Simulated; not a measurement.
# MnB3: one candidate structure, part 2 of 4

Aim: relax MnB3 from this start, Cu3Au (L1_2) type (Pm-3m, No. 221), and see where it ends.

DFT PBE, scalar-relativistic, plane waves, PAW.

## Step 3: A loose first relaxation

input.yaml reads:

```yaml
crystal:
  lattice:
    - [3.1653014501, 0.0, 0.0]
    - [0.0, 3.1653014501, 0.0]
    - [0.0, 0.0, 3.1653014501]
  atoms:
    - { symbol: Mn, position: [0.0, 0.0, 0.0], spin: 1.56 }
    - { symbol: B, position: [0.0, 0.5, 0.5] }
    - { symbol: B, position: [0.5, 0.0, 0.5] }
    - { symbol: B, position: [0.5, 0.5, 0.0] }
basis:
  ecutwfc: 420
kpoints:
  mp_grid: { grid: [6, 6, 6] }
hamiltonian:
  xc: pbe
scf:
  occupations: { method: gaussian, width: 0.1 }
  lower_state_search: "off"
output:
  forces: true
  stress: true
  eigenvalues: true
  populations: true
magnetization:
  spin_polarized: true
relax:
  adjacent_minimum: "off"
  f_tol: 0.04
  max_steps: 70
  cell: { stress_tol: 0.4 }
```

Command:

```sh
> dft run input.yaml --threads 1 --pin off --max-ram 2560MiB --backend cpu --events-out ev --progress --plain --runs-dir out
```

What it wrote:

```text
Warning: RAYON_NUM_THREADS=1 ignored (pool sized by the plan → 1); use --threads N
Engine: dft, x86_64-unknown-linux-gnu
Pseudopotentials: kind: paw
Pseudopotential: Mn, paw, valence charge 15, recommended cutoff 420 eV (normal), Mn.paw
Pseudopotential: B, paw, valence charge 3, recommended cutoff 420 eV (normal), B.paw
Functional definition: PBE
  parameter kappa = 0.804
  parameter beta = 0.06672455060314922
  exchange = pbe_x(kappa = kappa, mu = beta*pi^2/3)
  correlation = pbe_c(beta = beta)
Crystal: 4 atoms, lattice volume = 31.714 Å³
Basis set: ecut = 420 eV, 619 PW (Γ), exchange–correlation on 48×48×48 points (8 copies of the dense FFT grid, shifted against one another)
Bands: 17, of which v1, the nominal top of the filled ones, is band 12 counted from 1 (11 counted from 0)
Symmetry: 48 space group operations
Space group: Pm-3m (ITA 221), of the structure as read, at distance tolerance 3.2e-5 Å
Magnetic group: BNS 221.92 (UNI 1594), of the structure as read, at distance tolerance 3.2e-5 Å
k-points: 20 of 216
Non-local potential: Mn, projectors of the file, l = 0: 3, l = 1: 2, l = 2: 3, l = 3: 1
Non-local potential: B, projectors of the file, l = 0: 2, l = 1: 2, l = 2: 1
PAW form: soft (Blöchl's): semilocal exchange-correlation on the pseudo side does not see the compensation charge
PAW one-centre angular grid: Mn, 590 points (default); XC on 64 Gauss nodes
PAW one-centre angular grid: B, 110 points (default); XC on 64 Gauss nodes
Initial density: superposition of atomic densities (chi_scale 0.1, normalization cell)
Starting moments: Σ|m| = 1.56 μB on 1 of 4 sites
Initial wavefunctions: pseudopotential atomic-orbital guess
Functional: x = pbe(κ = 0.804, μ = 0.2195149727645171), c = pbe(β = 0.06672455060314922)
iter 1 solved again at ethr=1.38e-3 eV; its pass at ethr=3.10e-3 eV (dr2=3.32e-1 eV) is discarded
SCF iter   1: F=—  HF=-4364.555362 eV  |F-HF|=—  |Δ(HF+E_count)|=         —  Δρ=2.58e-2 (↑2.58e-2 ↓1.71e-2)  dr2=3.32e-1  dr2_m=5.15e-2  M=1.393 μB ∫|m|=1.495 μB  β_m=1.00  ethr=1.38e-3  ⟨swp⟩=1.0  Hψ=3803  notcnv=0
preconditioner: auto → none  [metal: Δε(μ)=0.097 eV  Ē_g=8.203 eV  σ=0.100 eV  W_gap=0.43  n_scr=6 (ndim 8)  ℏωp=26.4 eV  f_vac=0.000  D(μ)=1.11/eV (n_scr^D=6)  sad-step TF]
SCF iter   2: F=—  HF=-4364.558025 eV  |F-HF|=—  |Δ(HF+E_count)|=   2.66e-3  Δρ=1.37e-2 (↑1.37e-2 ↓1.27e-2)  dr2=2.04e-1  dr2_m=4.69e-3  M=1.406 μB ∫|m|=1.567 μB  β_m=1.00  ethr=1.38e-3  ⟨swp⟩=2.0  Hψ=893  notcnv=0
SCF iter   3: F=—  HF=-4364.501234 eV  |F-HF|=—  |Δ(HF+E_count)|=   5.68e-2  Δρ=1.16e-2 (↑7.27e-3 ↓1.16e-2)  dr2=1.11e-1  dr2_m=2.33e-3  M=1.419 μB ∫|m|=1.616 μB  β_m=1.00  ethr=8.50e-4  ⟨swp⟩=2.2  Hψ=1284  notcnv=0
SCF iter   4: F=—  HF=-4364.503574 eV  |F-HF|=—  |Δ(HF+E_count)|=   2.34e-3  Δρ=3.09e-3 (↑3.09e-3 ↓2.61e-3)  dr2=5.44e-3  dr2_m=1.03e-4  M=1.420 μB ∫|m|=1.617 μB  β_m=1.00  ethr=4.64e-4  ⟨swp⟩=2.0  Hψ=1090  notcnv=0  defer=7
SCF iter   5: F=—  HF=-4364.513798 eV  |F-HF|=—  |Δ(HF+E_count)|=   1.02e-2  Δρ=2.30e-3 (↑9.94e-4 ↓2.30e-3)  dr2=2.78e-3  dr2_m=1.84e-4  M=1.431 μB ∫|m|=1.625 μB  β_m=1.00  ethr=2.27e-5  ⟨swp⟩=2.1  Hψ=977  notcnv=0  defer=7
SCF iter   6: F=—  HF=-4364.519326 eV  |F-HF|=—  |Δ(HF+E_count)|=   5.53e-3  Δρ=6.39e-4 (↑2.92e-4 ↓6.39e-4)  dr2=1.54e-5  dr2_m=5.73e-5  M=1.440 μB ∫|m|=1.627 μB  β_m=1.00  ethr=1.16e-5  ⟨swp⟩=1.8  Hψ=775  notcnv=0  defer=7
SCF iter   7: F=—  HF=-4364.523126 eV  |F-HF|=—  |Δ(HF+E_count)|=   3.80e-3  Δρ=5.95e-4 (↑1.97e-4 ↓5.95e-4)  dr2=3.33e-5  dr2_m=4.05e-5  M=1.447 μB ∫|m|=1.630 μB  β_m=0.30  ethr=6.43e-8  ⟨swp⟩=2.1  Hψ=1173  notcnv=0  defer=7
Mixer restart at iter 7: flushing history
spin-set hold released at iteration 7 (site moments contracting): the magnetisation degrees of freedom join the quasi-Newton model from the next iteration; the mixer history was flushed
SCF iter   8: F=—  HF=-4364.525558 eV  |F-HF|=—  |Δ(HF+E_count)|=   2.43e-3  Δρ=5.88e-4 (↑5.57e-4 ↓5.88e-4)  dr2=3.55e-5  dr2_m=7.64e-5  M=1.452 μB ∫|m|=1.631 μB  β_m=0.65  ethr=6.43e-8  ⟨swp⟩=2.0  Hψ=1165  notcnv=0  defer=7
SCF iter   9: F=—  HF=-4364.530522 eV  |F-HF|=—  |Δ(HF+E_count)|=   4.96e-3  Δρ=4.37e-3 (↑3.21e-3 ↓4.37e-3)  dr2=1.87e-2  dr2_m=1.71e-4  M=1.471 μB ∫|m|=1.645 μB  β_m=0.32  ethr=6.43e-8  ⟨swp⟩=3.2  Hψ=1533  notcnv=0  defer=7  recentre
SCF iter  10: F=—  HF=-4364.528488 eV  |F-HF|=—  |Δ(HF+E_count)|=   2.03e-3  Δρ=6.61e-4 (↑6.61e-4 ↓6.23e-4)  dr2=2.43e-5  dr2_m=1.08e-4  M=1.466 μB ∫|m|=1.638 μB  β_m=0.66  ethr=6.43e-8  ⟨swp⟩=3.0  Hψ=1494  notcnv=0  defer=7
SCF iter  11: F=—  HF=-4364.528654 eV  |F-HF|=—  |Δ(HF+E_count)|=   1.66e-4  Δρ=7.06e-5 (↑7.06e-5 ↓4.68e-5)  dr2=1.63e-7  dr2_m=9.95e-7  M=1.473 μB ∫|m|=1.643 μB  β_m=0.83  ethr=6.43e-8  ⟨swp⟩=2.0  Hψ=1178  notcnv=0  defer=7
SCF iter  12: F=—  HF=-4364.528653 eV  |F-HF|=—  |Δ(HF+E_count)|=   4.19e-7  Δρ=1.95e-5 (↑1.95e-5 ↓1.94e-5)  dr2=1.46e-8  dr2_m=1.02e-7  M=1.474 μB ∫|m|=1.643 μB  β_m=0.91  ethr=4.17e-10  ⟨swp⟩=5.6  Hψ=2847  notcnv=0
iter 13 did not close the SCF: its close was put off until two iterations running show no level that it waits for move by more than its bar (scf_convergence_deferred on its scf_iter line)
SCF iter  13: F=-4364.528653 eV  HF=-4364.528653 eV  |F-HF|=2.04e-9  |Δ(HF+E_count)|=   1.17e-7  Δρ=4.39e-6 (↑2.13e-6 ↓4.39e-6)  dr2=4.72e-9  dr2_m=2.26e-9  M=1.474 μB ∫|m|=1.644 μB  β_m=0.96  ethr=6.09e-11  ⟨swp⟩=3.6  Hψ=2072  notcnv=0
SCF iter  14: F=-4364.528653 eV  HF=-4364.528653 eV  |F-HF|=1.72e-10  |Δ(HF+E_count)|=  5.43e-10  Δρ=7.51e-7 (↑7.51e-7 ↓3.35e-7)  dr2=1.89e-10  dr2_m=2.97e-11  M=1.474 μB ∫|m|=1.644 μB  ethr=1.97e-11  ⟨swp⟩=2.0  Hψ=1905  notcnv=0
SCF 1 converged in 14 iterations: F = -4364.528653 eV  dr2 = 1.89e-10
relax step   1: F+E_penalty+E_count = -4364.52865340 eV  Δ(F+E_penalty+E_count) = +0.000e0 eV  max|allowed force component| = 1.964e-30 eV/Å  Δτ_max = 0.0000 Å  P = -30.544 GPa  Ω = 31.714 Å³  (14 SCF iters, dr2 threshold 1.00e-7 eV, accepted)
Crystal: 4 atoms, lattice volume = 29.157 Å³
Basis set: ecut = 420 eV, 587 PW (Γ), exchange–correlation on 48×48×48 points (8 copies of the dense FFT grid, shifted against one another)
Initial density: handed on by an earlier stage of this run
Starting moments: Σ|m| = 1.56 μB on 1 of 4 sites; this step starts from the density that it was given
Initial wavefunctions: those handed on with the density
iter 1 solved again at ethr=1.76e-4 eV; its pass at ethr=3.10e-3 eV (dr2=4.23e-2 eV) is discarded
SCF iter   1: F=—  HF=-4364.896265 eV  |F-HF|=—  |Δ(HF+E_count)|=         —  Δρ=1.01e-2 (↑1.01e-2 ↓3.17e-3)  dr2=4.27e-2  dr2_m=4.61e-3  M=1.435 μB ∫|m|=1.562 μB  β_m=0.30  ethr=1.76e-4  ⟨swp⟩=1.0  Hψ=4035  notcnv=0
preconditioner: auto → none  [metal: Δε(μ)=0.051 eV  Ē_g=8.861 eV  σ=0.100 eV  W_gap=0.28  n_scr=6 (ndim 8)  ℏωp=27.5 eV  f_vac=0.000  D(μ)=0.96/eV (n_scr^D=6)]
SCF iter   2: F=—  HF=-4364.900844 eV  |F-HF|=—  |Δ(HF+E_count)|=   4.58e-3  Δρ=1.22e-2 (↑4.67e-3 ↓1.22e-2)  dr2=8.15e-2  dr2_m=4.41e-3  M=1.415 μB ∫|m|=1.534 μB  β_m=0.21  ethr=1.76e-4  ⟨swp⟩=2.3  Hψ=1166  notcnv=0
SCF iter   3: F=—  HF=-4364.891510 eV  |F-HF|=—  |Δ(HF+E_count)|=   9.33e-3  Δρ=3.81e-3 (↑3.67e-3 ↓3.81e-3)  dr2=1.38e-3  dr2_m=3.32e-3  M=1.422 μB ∫|m|=1.545 μB  β_m=0.14  ethr=1.76e-4  ⟨swp⟩=2.0  Hψ=1044  notcnv=0
SCF iter   4: F=—  HF=-4364.891628 eV  |F-HF|=—  |Δ(HF+E_count)|=   1.18e-4  Δρ=2.91e-3 (↑2.86e-3 ↓2.91e-3)  dr2=5.58e-4  dr2_m=2.05e-3  M=1.418 μB ∫|m|=1.537 μB  β_m=0.29  ethr=5.76e-6  ⟨swp⟩=1.3  Hψ=847  notcnv=0
SCF iter   5: F=—  HF=-4364.892063 eV  |F-HF|=—  |Δ(HF+E_count)|=   4.35e-4  Δρ=1.26e-3 (↑1.26e-3 ↓9.49e-4)  dr2=3.80e-5  dr2_m=3.20e-4  M=1.411 μB ∫|m|=1.521 μB  β_m=0.44  ethr=2.32e-6  ⟨swp⟩=2.0  Hψ=999  notcnv=0
SCF iter   6: F=—  HF=-4364.892167 eV  |F-HF|=—  |Δ(HF+E_count)|=   1.05e-4  Δρ=8.11e-5 (↑7.16e-5 ↓8.11e-5)  dr2=2.31e-6  dr2_m=6.65e-7  M=1.408 μB ∫|m|=1.510 μB  β_m=0.61  ethr=1.58e-7  ⟨swp⟩=2.0  Hψ=1168  notcnv=0
SCF iter   7: F=—  HF=-4364.892168 eV  |F-HF|=—  |Δ(HF+E_count)|=   8.41e-7  Δρ=6.15e-5 (↑6.15e-5 ↓4.04e-5)  dr2=2.53e-6  dr2_m=9.96e-8  M=1.408 μB ∫|m|=1.509 μB  β_m=0.75  ethr=1.67e-9  ⟨swp⟩=5.4  Hψ=2975  notcnv=0
SCF iter   8: F=-4364.892168 eV  HF=-4364.892168 eV  |F-HF|=1.97e-7  |Δ(HF+E_count)|=   9.12e-8  Δρ=2.08e-5 (↑2.08e-5 ↓1.21e-5)  dr2=2.37e-7  dr2_m=9.41e-9  M=1.408 μB ∫|m|=1.509 μB  ethr=1.67e-9  ⟨swp⟩=2.5  Hψ=2096  notcnv=0
SCF 2 converged in 8 iterations: F = -4364.892168 eV  dr2 = 2.37e-7
relax step   2: F+E_penalty+E_count = -4364.89216799 eV  Δ(F+E_penalty+E_count) = -3.635e-1 eV  max|allowed force component| = 3.123e-30 eV/Å  Δτ_max = 0.0000 Å  P = -13.136 GPa  Ω = 29.157 Å³  energy of the carried Pulay correction = +4.104e-3 eV  (8 SCF iters, dr2 threshold 4.00e-7 eV, accepted)
Crystal: 4 atoms, lattice volume = 27.487 Å³
Basis set: ecut = 420 eV, 515 PW (Γ), exchange–correlation on 48×48×48 points (8 copies of the dense FFT grid, shifted against one another)
iter 1 solved again at ethr=1.01e-4 eV; its pass at ethr=3.10e-3 eV (dr2=2.43e-2 eV) is discarded
SCF iter   1: F=—  HF=-4364.952128 eV  |F-HF|=—  |Δ(HF+E_count)|=         —  Δρ=6.89e-3 (↑6.89e-3 ↓2.99e-3)  dr2=2.46e-2  dr2_m=1.33e-3  M=1.397 μB ∫|m|=1.471 μB  β_m=0.30  ethr=1.01e-4  ⟨swp⟩=1.0  Hψ=4011  notcnv=0
preconditioner: auto → none  [insulator: Δε(μ)=0.181 eV  Ē_g=9.340 eV  σ=0.100 eV  W_gap=0.78  n_scr=6 (ndim 8)  ℏωp=28.3 eV  f_vac=0.000  D(μ)=0.55/eV (n_scr^D=0)  ε∞_Penn≈10.2]
SCF iter   2: F=—  HF=-4364.953726 eV  |F-HF|=—  |Δ(HF+E_count)|=   1.60e-3  Δρ=7.89e-3 (↑4.23e-3 ↓7.89e-3)  dr2=3.81e-2  dr2_m=1.02e-3  M=1.391 μB ∫|m|=1.458 μB  β_m=0.21  ethr=1.01e-4  ⟨swp⟩=2.3  Hψ=1158  notcnv=0
SCF iter   3: F=—  HF=-4364.949081 eV  |F-HF|=—  |Δ(HF+E_count)|=   4.64e-3  Δρ=2.21e-3 (↑1.97e-3 ↓2.21e-3)  dr2=7.73e-4  dr2_m=8.44e-4  M=1.392 μB ∫|m|=1.463 μB  β_m=0.32  ethr=1.01e-4  ⟨swp⟩=2.0  Hψ=989  notcnv=0
SCF iter   4: F=—  HF=-4364.949022 eV  |F-HF|=—  |Δ(HF+E_count)|=   5.87e-5  Δρ=1.22e-3 (↑8.03e-4 ↓1.22e-3)  dr2=1.12e-4  dr2_m=2.31e-4  M=1.392 μB ∫|m|=1.458 μB  β_m=0.62  ethr=3.22e-6  ⟨swp⟩=2.2  Hψ=1110  notcnv=0
SCF iter   5: F=—  HF=-4364.949108 eV  |F-HF|=—  |Δ(HF+E_count)|=   8.53e-5  Δρ=2.06e-4 (↑2.06e-4 ↓5.82e-5)  dr2=1.15e-5  dr2_m=2.05e-6  M=1.391 μB ∫|m|=1.452 μB  β_m=0.66  ethr=4.66e-7  ⟨swp⟩=2.1  Hψ=1099  notcnv=0
SCF iter   6: F=—  HF=-4364.949107 eV  |F-HF|=—  |Δ(HF+E_count)|=   1.32e-7  Δρ=8.19e-5 (↑8.19e-5 ↓4.65e-5)  dr2=4.36e-6  dr2_m=1.12e-7  M=1.391 μB ∫|m|=1.451 μB  β_m=0.77  ethr=4.78e-8  ⟨swp⟩=2.1  Hψ=919  notcnv=0
SCF iter   7: F=—  HF=-4364.949107 eV  |F-HF|=—  |Δ(HF+E_count)|=   6.96e-8  Δρ=3.19e-5 (↑3.19e-5 ↓2.18e-5)  dr2=6.48e-7  dr2_m=7.59e-9  M=1.391 μB ∫|m|=1.451 μB  β_m=0.78  ethr=1.82e-8  ⟨swp⟩=1.1  Hψ=691  notcnv=0
SCF iter   8: F=-4364.949107 eV  HF=-4364.949107 eV  |F-HF|=1.30e-9  |Δ(HF+E_count)|=   6.67e-8  Δρ=1.67e-6 (↑1.67e-6 ↓1.39e-6)  dr2=1.70e-9  dr2_m=1.10e-10  M=1.391 μB ∫|m|=1.451 μB  ethr=1.67e-9  ⟨swp⟩=4.3  Hψ=2584  notcnv=0
SCF 3 converged in 8 iterations: F = -4364.949107 eV  dr2 = 1.70e-9
relax step   3: F+E_penalty+E_count = -4364.94910723 eV  Δ(F+E_penalty+E_count) = -5.694e-2 eV  max|allowed force component| = 4.068e-31 eV/Å  Δτ_max = 0.0000 Å  P = +3.616 GPa  Ω = 27.487 Å³  energy of the carried Pulay correction = +6.977e-3 eV  (8 SCF iters, dr2 threshold 4.00e-7 eV, accepted)
[... 10 lines left out ...]
relax step   4: F+E_penalty+E_count = -4364.95205533 eV  Δ(F+E_penalty+E_count) = -2.948e-3 eV  max|allowed force component| = 7.272e-31 eV/Å  Δτ_max = 0.0000 Å  P = -0.265 GPa  Ω = 27.831 Å³  energy of the carried Pulay correction = +6.372e-3 eV  (6 SCF iters, dr2 threshold 4.00e-7 eV, accepted)
[... 10 lines left out ...]
relax step   5: F+E_penalty+E_count = -4364.94792291 eV  Δ(F+E_penalty+E_count) = +4.132e-3 eV  max|allowed force component| = 5.958e-31 eV/Å  Δτ_max = 0.0000 Å  P = -0.435 GPa  Ω = 27.831 Å³  stress off target by 4.35e-1 GPa  SCF on the basis re-selected at this cell (its energy is not comparable with the rows above)  (6 SCF iters)
[... 11 lines left out ...]
relax step   6: F+E_penalty+E_count = -4364.94804234 eV  Δ(F+E_penalty+E_count) = -1.194e-4 eV  max|allowed force component| = 1.179e-30 eV/Å  Δτ_max = 0.0000 Å  P = -0.007 GPa  Ω = 27.792 Å³  energy of the carried Pulay correction = +6.556e-5 eV  (5 SCF iters, dr2 threshold 4.00e-7 eV, accepted)
iter 1 solved again at ethr=6.15e-9 eV; its pass at ethr=3.10e-3 eV (dr2=1.47e-6 eV) is discarded
SCF iter   1: F=—  HF=-4364.947950 eV  |F-HF|=—  |Δ(HF+E_count)|=         —  Δρ=6.16e-6 (↑6.16e-6 ↓3.68e-6)  dr2=9.45e-9  dr2_m=1.31e-9  M=1.393 μB ∫|m|=1.459 μB  β_m=0.30  ethr=6.15e-9  ⟨swp⟩=3.2  Hψ=5039  notcnv=0
preconditioner: auto → none  [insulator: Δε(μ)=0.161 eV  Ē_g=9.238 eV  σ=0.100 eV  W_gap=0.71  n_scr=6 (ndim 8)  ℏωp=28.2 eV  f_vac=0.000  D(μ)=0.61/eV (n_scr^D=0)  ε∞_Penn≈10.3]
SCF iter   2: F=—  HF=-4364.947950 eV  |F-HF|=—  |Δ(HF+E_count)|=   1.17e-9  Δρ=4.15e-6 (↑2.31e-6 ↓4.15e-6)  dr2=4.48e-9  dr2_m=9.97e-10  M=1.393 μB ∫|m|=1.459 μB  β_m=0.31  ethr=3.94e-11  ⟨swp⟩=2.1  Hψ=1026  notcnv=0
SCF iter   3: F=—  HF=-4364.947950 eV  |F-HF|=—  |Δ(HF+E_count)|=   1.70e-9  Δρ=4.99e-6 (↑4.99e-6 ↓2.50e-6)  dr2=1.02e-8  dr2_m=5.93e-10  M=1.393 μB ∫|m|=1.459 μB  β_m=0.30  ethr=1.07e-11  ⟨swp⟩=4.4  Hψ=2321  notcnv=0
SCF iter   4: F=-4364.947950 eV  HF=-4364.947950 eV  |F-HF|=9.55e-11  |Δ(HF+E_count)|=  9.74e-10  Δρ=1.00e-6 (↑3.09e-7 ↓1.00e-6)  dr2=1.71e-10  dr2_m=8.11e-11  M=1.393 μB ∫|m|=1.459 μB  ethr=1.07e-11  ⟨swp⟩=2.4  Hψ=2146  notcnv=0
SCF 7 converged in 4 iterations: F = -4364.947950 eV  dr2 = 1.71e-10
relax step   7: F+E_penalty+E_count = -4364.94795022 eV  Δ(F+E_penalty+E_count) = +9.212e-5 eV  max|allowed force component| = 3.020e-31 eV/Å  Δτ_max = 0.0000 Å  P = -0.007 GPa  Ω = 27.792 Å³  stress off target by 7.42e-3 GPa  SCF on the basis re-selected at this cell (its energy is not comparable with the rows above)  (4 SCF iters)
basis re-selected at this cell: Δ(F+E_penalty+E_count) = +9.212e-5 eV, ΔP = -0.000 GPa vs the last step (what re-selecting the basis moved, of the pressure what is left beyond the Pulay correction that the steps carried, after the strain that the cell walked since its last selection, with what the two solves' SCF thresholds leave and, on support functions, any second-order correction that the steps lacked; it is no measure of the basis error at this ecutwfc). This SCF's stress stands 7.42e-3 GPa from its target on what of the cell is left free (relax.cell.stress_tol is 4.00e-1 GPa) and its largest allowed force component is 3.02e-31 eV/Å (relax.f_tol is 4.00e-2 eV/Å): within both
SCF converged after 4 iterations
Magnetization: 1.3925 μB (12.6963 up, 11.3037 down)
Absolute magnetization: 1.4598 μB (∫|ρ↑−ρ↓|, with the PAW one-centre terms)
Spin contamination: 0.0227 ħ² per cell (⟨S²⟩ above its minimum at these occupations)
Per-site moments (μB) at R_I (Å): [(1.2647169976356607, 0.8835233061993514), (-0.0020039579122448207, 0.8835233061993514), (-0.0020039579122448797, 0.8835233061993514), (-0.0020039579122448064, 0.8835233061993514)]
Free energy (F): -4364.947950 eV
Harris-Foulkes:  -4364.947950 eV  (|F-HF|=9.55e-11)
Internal energy: -4364.944880 eV  (E = F + TS)
E sigma→0 (E₀):  -4364.946415 eV
Entropy (-TS):   -0.003070 eV (-0.768 meV/atom)
Fermi energy:    17.357550 eV
--- Per-component energies (eV) ---
  E_band       = -129.334377
  E_kinetic    = 458.838651
  E_local      = -2108.378882  (includes V_loc(G=0)·N_el)
  E_nonlocal   = 271.449151
  E_hartree    = 909.424294
  E_xc         = -213.625044
  E_vxc        = -265.012657  (∫ρ·V_xc dr)
  E_paw        = -1534.553982  (= ΣΔE_a)
  E_vpaw       = -305.078486  (= ΣTr[D̂ρ^β])
  E_aug_tail   = -0.000016  (compensation charges beyond the density's cutoff)
  E_ewald      = -2148.099052
  E_smearing   = -0.003070  (= −TS)
  E_closure    = 0.000000  (closes the sum)
  Σ components = -4364.947950   (vs F -4364.947950, Δ=0.00e0)
--- Forces (eV/Å), atoms counted from 1 ---
  atom   1  Mn    -0.00000000     0.00000000     0.00000000
  atom   2  B      0.00000000     0.00000000    -0.00000000
  atom   3  B      0.00000000    -0.00000000    -0.00000000
  atom   4  B     -0.00000000     0.00000000    -0.00000000
  max |Σ_I F_I| component: 2.63e-31 eV/Å
--- Stress (GPa, compression-positive) ---
       -0.007422      -0.000000      -0.000000
       -0.000000      -0.007422      -0.000000
       -0.000000      -0.000000      -0.007422
  P = ⅓ Tr σ = -0.0074 GPa (-0.074 kbar)
--- Band table (eV; the first three rows and the last of 40) ---
  k-point 0 ↑: bands = ["-62.9466", "-31.7551", "-31.7551", "-31.7551", "0.9747", "11.5208", "11.5208", "12.3912", "12.3912", "12.3912", "15.5835", "15.5835", "15.5835", "21.8661", "21.8661", "21.8919", "21.8919"]
  k-point 1 ↑: bands = ["-62.9455", "-31.7722", "-31.7532", "-31.7532", "1.3717", "9.5364", "11.5839", "12.2291", "12.2291", "13.6251", "15.6197", "15.8293", "15.8293", "20.7729", "21.7479", "21.9633", "21.9633"]
  k-point 2 ↑: bands = ["-62.9432", "-31.8063", "-31.7494", "-31.7494", "2.5241", "6.8727", "11.7181", "11.8991", "11.8991", "15.0214", "15.6933", "16.6606", "16.6606", "19.8144", "20.8524", "20.8900", "20.8900"]
  k-point 19 ↓: bands = ["-61.4512", "-30.3681", "-30.3681", "-30.3681", "8.4717", "9.4819", "9.4819", "9.4819", "10.8049", "10.8049", "10.8049", "17.9781", "17.9781", "20.5673", "20.5673", "20.5673", "22.2749"]
--- Relaxed structure (5 steps of the walk, 5 accepted, 2 SCFs on fresh bases) ---
  F+E_penalty+E_count = -4364.94795022 eV   max|allowed force component| = 3.020e-31 eV/Å   (the final SCF, on the basis selected at the relaxed cell)
  cell:  # Å, volume = 27.7925 Å³
    - [3.0290682237571867, 6.821001886371459e-34, 6.419766481290786e-34]
    - [1.3240768367662245e-33, 3.0290682237571867, -1.6049416203226965e-35]
    - [5.777789833161707e-34, -1.6049416203226965e-35, 3.0290682237571867]
  atoms:
    - { symbol: Mn, position: [-7.526408638221795e-37, -1.3468310194766645e-36, -9.507042490404717e-37] }
    - { symbol: B, position: [-1.3864436965160152e-36, 0.5, 0.5] }
    - { symbol: B, position: [0.5, 1.822183143994784e-36, 0.5] }
    - { symbol: B, position: [0.5, 0.5, 3.1690141634633875e-37] }
--- Löwdin populations: 4 sites ---
  site symbol       q [e]    m [muB]
     0     Mn     14.4133     1.3716
     1      B      3.1672     0.0062
     2      B      3.1672     0.0062
     3      B      3.1672     0.0062
  spilling = 0.003546 (of n_electrons = 24.000000)
```

Wall time 6.8 s (1 thread of Intel Xeon 6975P-C (Granite Rapids), shared host); peak memory 0.35 GiB.

The steps of the relaxation:

| step | E - E(step 1) (eV/cell) | largest force component (eV/Å) | pressure (GPa) | volume (Å³) |
| --- | --- | --- | --- | --- |
| 1 | 0.0000 | 0.0000 | -30.54 | 31.71 |
| 2 | -0.3635 | 0.0000 | -13.14 | 29.16 |
| 3 | -0.4205 | 0.0000 | 3.62 | 27.49 |
| 4 | -0.4234 | 0.0000 | -0.27 | 27.83 |
| 5 | -0.4193 | 0.0000 | -0.44 | 27.83 |
| 6 | -0.4194 | 0.0000 | -0.01 | 27.79 |
| 7 | -0.4193 | 0.0000 | -0.01 | 27.79 |

Step 1 is the start. Steps 5, 7 each repeat the geometry before them on a plane-wave basis chosen anew, so the energy can jump there without any move.

|  | before | after | change |
| --- | --- | --- | --- |
| a (Å) | 3.165 | 3.029 | -4.3 % |
| b (Å) | 3.165 | 3.029 | -4.3 % |
| c (Å) | 3.165 | 3.029 | -4.3 % |
| volume (Å³/atom) | 7.93 | 6.95 | -12.4 % |
| shortest distance (Å) | 2.238 | 2.142 | -4.3 % |
| space group (0.01 Å) | Pm-3m | Pm-3m | same |

Forces and stress were held to the start's 48 operations: a distortion of lower symmetry was not tested.

By site:

| atom | moment in the atom's sphere (μB) | Löwdin electrons |
| --- | --- | --- |
| Mn1 | 1.26 | 14.41 |
| B2 | 0.00 | 3.17 |
| B3 | 0.00 | 3.17 |
| B4 | 0.00 | 3.17 |

[end of part 2 of 4]
